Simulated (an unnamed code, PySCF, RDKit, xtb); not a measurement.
# Isomers of C16H11NS, a sample narrowed down, part 3 of 3

A sample of isomers of C16H11NS is drawn. Aim: find which of them has the lowest free energy at 298.15 K, then its properties. The sample is small against all isomers, and the most stable one of this formula need not be in it. One structure proposed beforehand is put among the starts (marked given), to see whether the search confirms or beats it.

xtb, the unnamed code and PySCF; isolated molecules. The steps go on from the part before.

## (15) NMR shieldings (GIAO PBE0/pcSseg-1)

An in-house driver calls PySCF's response routines at GIAO PBE0/pcSseg-1; it has no typed input.

Log:

```text
coarse grid: 26888 points
cycle   1  E = -1068.1064314117  dE =  3.580e+00  |g| = 5.082e-01  |ddm| = 6.489e+00
cycle   2  E = -1068.0547888977  dE =  5.164e-02  |g| = 7.105e-01  |ddm| = 2.092e+00
cycle   3  E = -1068.1728318081  dE = -1.180e-01  |g| = 1.616e-01  |ddm| = 1.284e+00
cycle   4  E = -1068.1781565876  dE = -5.325e-03  |g| = 6.277e-02  |ddm| = 2.995e-01
cycle   5  E = -1068.1789354161  dE = -7.788e-04  |g| = 2.793e-02  |ddm| = 1.312e-01
cycle   6  E = -1068.1791563739  dE = -2.210e-04  |g| = 6.151e-03  |ddm| = 4.773e-02
cycle   7  E = -1068.1791663658  dE = -9.992e-06  |g| = 1.692e-03  |ddm| = 1.083e-02
final grid: 261160 points
cycle   8  E = -1068.2875237222  dE = -5.831e-05  |g| = 1.175e-02  |ddm| = 1.196e-01
cycle   9  E = -1068.2874816061  dE =  4.212e-05  |g| = 1.686e-02  |ddm| = 4.483e-02
cycle  10  E = -1068.2875573081  dE = -7.570e-05  |g| = 4.041e-03  |ddm| = 3.134e-02
cycle  11  E = -1068.2875616694  dE = -4.361e-06  |g| = 5.303e-04  |ddm| = 6.472e-03
cycle  12  E = -1068.2875617305  dE = -6.104e-08  |g| = 1.923e-04  |ddm| = 8.498e-04
cycle  13  E = -1068.2875617385  dE = -8.074e-09  |g| = 6.714e-05  |ddm| = 2.801e-04
cycle  14  E = -1068.2875617396  dE = -1.042e-09  |g| = 2.392e-05  |ddm| = 1.107e-04
cycle  15  E = -1068.2875617397  dE = -1.446e-10  |g| = 8.623e-06  |ddm| = 3.914e-05
converged SCF energy = -1068.2875617397

GIAO shielding tensors (ppm)
atom      isotropic    diamagn.    paramagn.     s11        s22        s33       span
  0 C      161.835     246.229     -84.394    145.619    149.485    190.402     44.784
  1 C       11.978     271.164    -259.186    -53.681      3.306     86.309    139.991
  2 C       32.544     252.742    -220.198    -29.320     24.325    102.627    131.947
  3 C       51.539     255.807    -204.268    -31.736      7.498    178.855    210.591
  4 C       51.848     242.959    -191.111    -50.023     33.543    172.025    222.048
  5 C       50.978     256.004    -205.026    -58.265     36.713    174.485    232.750
  6 C       51.846     253.990    -202.144    -57.644     39.925    173.258    230.902
  7 C       56.290     249.728    -193.439    -49.308     42.180    175.997    225.306
  8 C       50.651     248.767    -198.116    -32.992      5.684    179.260    212.252
  9 C       51.158     250.335    -199.177    -30.215      4.373    179.315    209.530
 10 C       55.073     248.067    -192.995    -50.659     39.935    175.943    226.602
 11 C       52.274     253.638    -201.364    -56.572     40.210    173.184    229.756
 12 C       51.324     255.075    -203.750    -57.948     37.718    174.203    232.151
 13 C       52.371     248.421    -196.050    -48.369     48.024    157.458    205.827
 14 C       52.824     251.698    -198.873    -27.069      5.444    180.098    207.167
 15 C       43.520     270.505    -226.984    -12.043     31.896    110.707    122.749
 16 N      -84.243     337.907    -422.149   -335.343    -97.415    180.029    515.372
 17 S      244.766    1061.094    -816.329      9.223    337.628    387.445    378.222
 18 H       28.278      26.659       1.619     23.455     27.070     34.309     10.854
 19 H       28.092      27.308       0.783     22.446     27.438     34.391     11.946
 20 H       28.277      26.528       1.749     23.469     27.049     34.313     10.843
 21 H       21.868      32.834     -10.966     14.746     22.947     27.912     13.166
 22 H       23.305      28.651      -5.346     18.770     24.547     26.599      7.829
 23 H       23.340      28.170      -4.831     18.604     24.682     26.733      8.129
 24 H       22.328      34.543     -12.215     14.987     23.307     28.690     13.703
 25 H       22.278      34.441     -12.164     14.938     23.262     28.634     13.696
 26 H       23.402      27.632      -4.230     18.721     24.842     26.643      7.922
 27 H       23.421      27.960      -4.539     18.917     24.528     26.819      7.903
 28 H       22.992      32.736      -9.744     15.797     23.060     30.118     14.321
```

Isotropic shieldings, averaged over atoms that the bond graph makes equivalent (absolute, not shifts):

```
        atoms  shielding (ppm)
           C1            161.8
           C2             12.0
           C3             32.5
           C4             51.5
           C5             51.8
           C6             51.0
           C7             51.8
           C8             56.3
           C9             50.7
          C10             51.2
          C11             55.1
          C12             52.3
          C13             51.3
          C14             52.4
          C15             52.8
          C16             43.5
          N17            -84.2
          S18            244.8
H19, H20, H21            28.22
          H22            21.87
          H23            23.31
          H24            23.34
          H25            22.33
          H26            22.28
          H27            23.40
          H28            23.42
          H29            22.99
```

## (16) Results

This closing draws on all 3 parts.

```
                                           quantity                                                                                value
                             lowest structure found                                                  Cc1nc2c3ccccc3c3ccccc3c2s1, singlet
                                      next finalist                      Cc1ccc2c(c1)sc1c3ccccc3ncc21, singlet, 5.2 kcal/mol higher in G
          share at equilibrium, among the finalists                                                                              100.0 %
                                             funnel  99 starts, 93 minima at GFN2-xTB, 13 screening runs, 1 rescued, 5 relaxed, 5 ranked
                      dipole moment (PBE0/def2-SVP)                                                                               0.99 D
                        HOMO energy (PBE0/def2-SVP)                                                                             -6.10 eV
                        LUMO energy (PBE0/def2-SVP)                                                                             -1.40 eV
                      HOMO–LUMO gap (PBE0/def2-SVP)                                                                              4.70 eV
              lowest excitation (TD-PBE0/def2-SVPD)                                                                  3.88 eV (f = 0.005)
       strongest of the states computed, same level                                                                  5.13 eV (f = 0.446)
lowest triplet excitation, same level, Tamm-Dancoff                                                                              2.85 eV
```

**Reading.** The lowest structure found is `Cc1nc2c3ccccc3c3ccccc3c2s1`. The margin, 5.2 kcal/mol, is modest. GFN2-xTB, HF/STO-3G, r2SCAN-D4/def2-SVP and r2SCAN-D4/def2-SVP, relaxed already put its bonding pattern lowest among the structures in one piece. The search beats the structure proposed beforehand. The search is not exhaustive (a finite list of starts, one conformer a finalist), so a lower isomer can't be ruled out. Only 23 drawn patterns were tried, so whole families of isomers are missing, and the result ranks this sample alone. The lowest isomer need not be the one that is made and kept in a bottle, which depends on barriers.
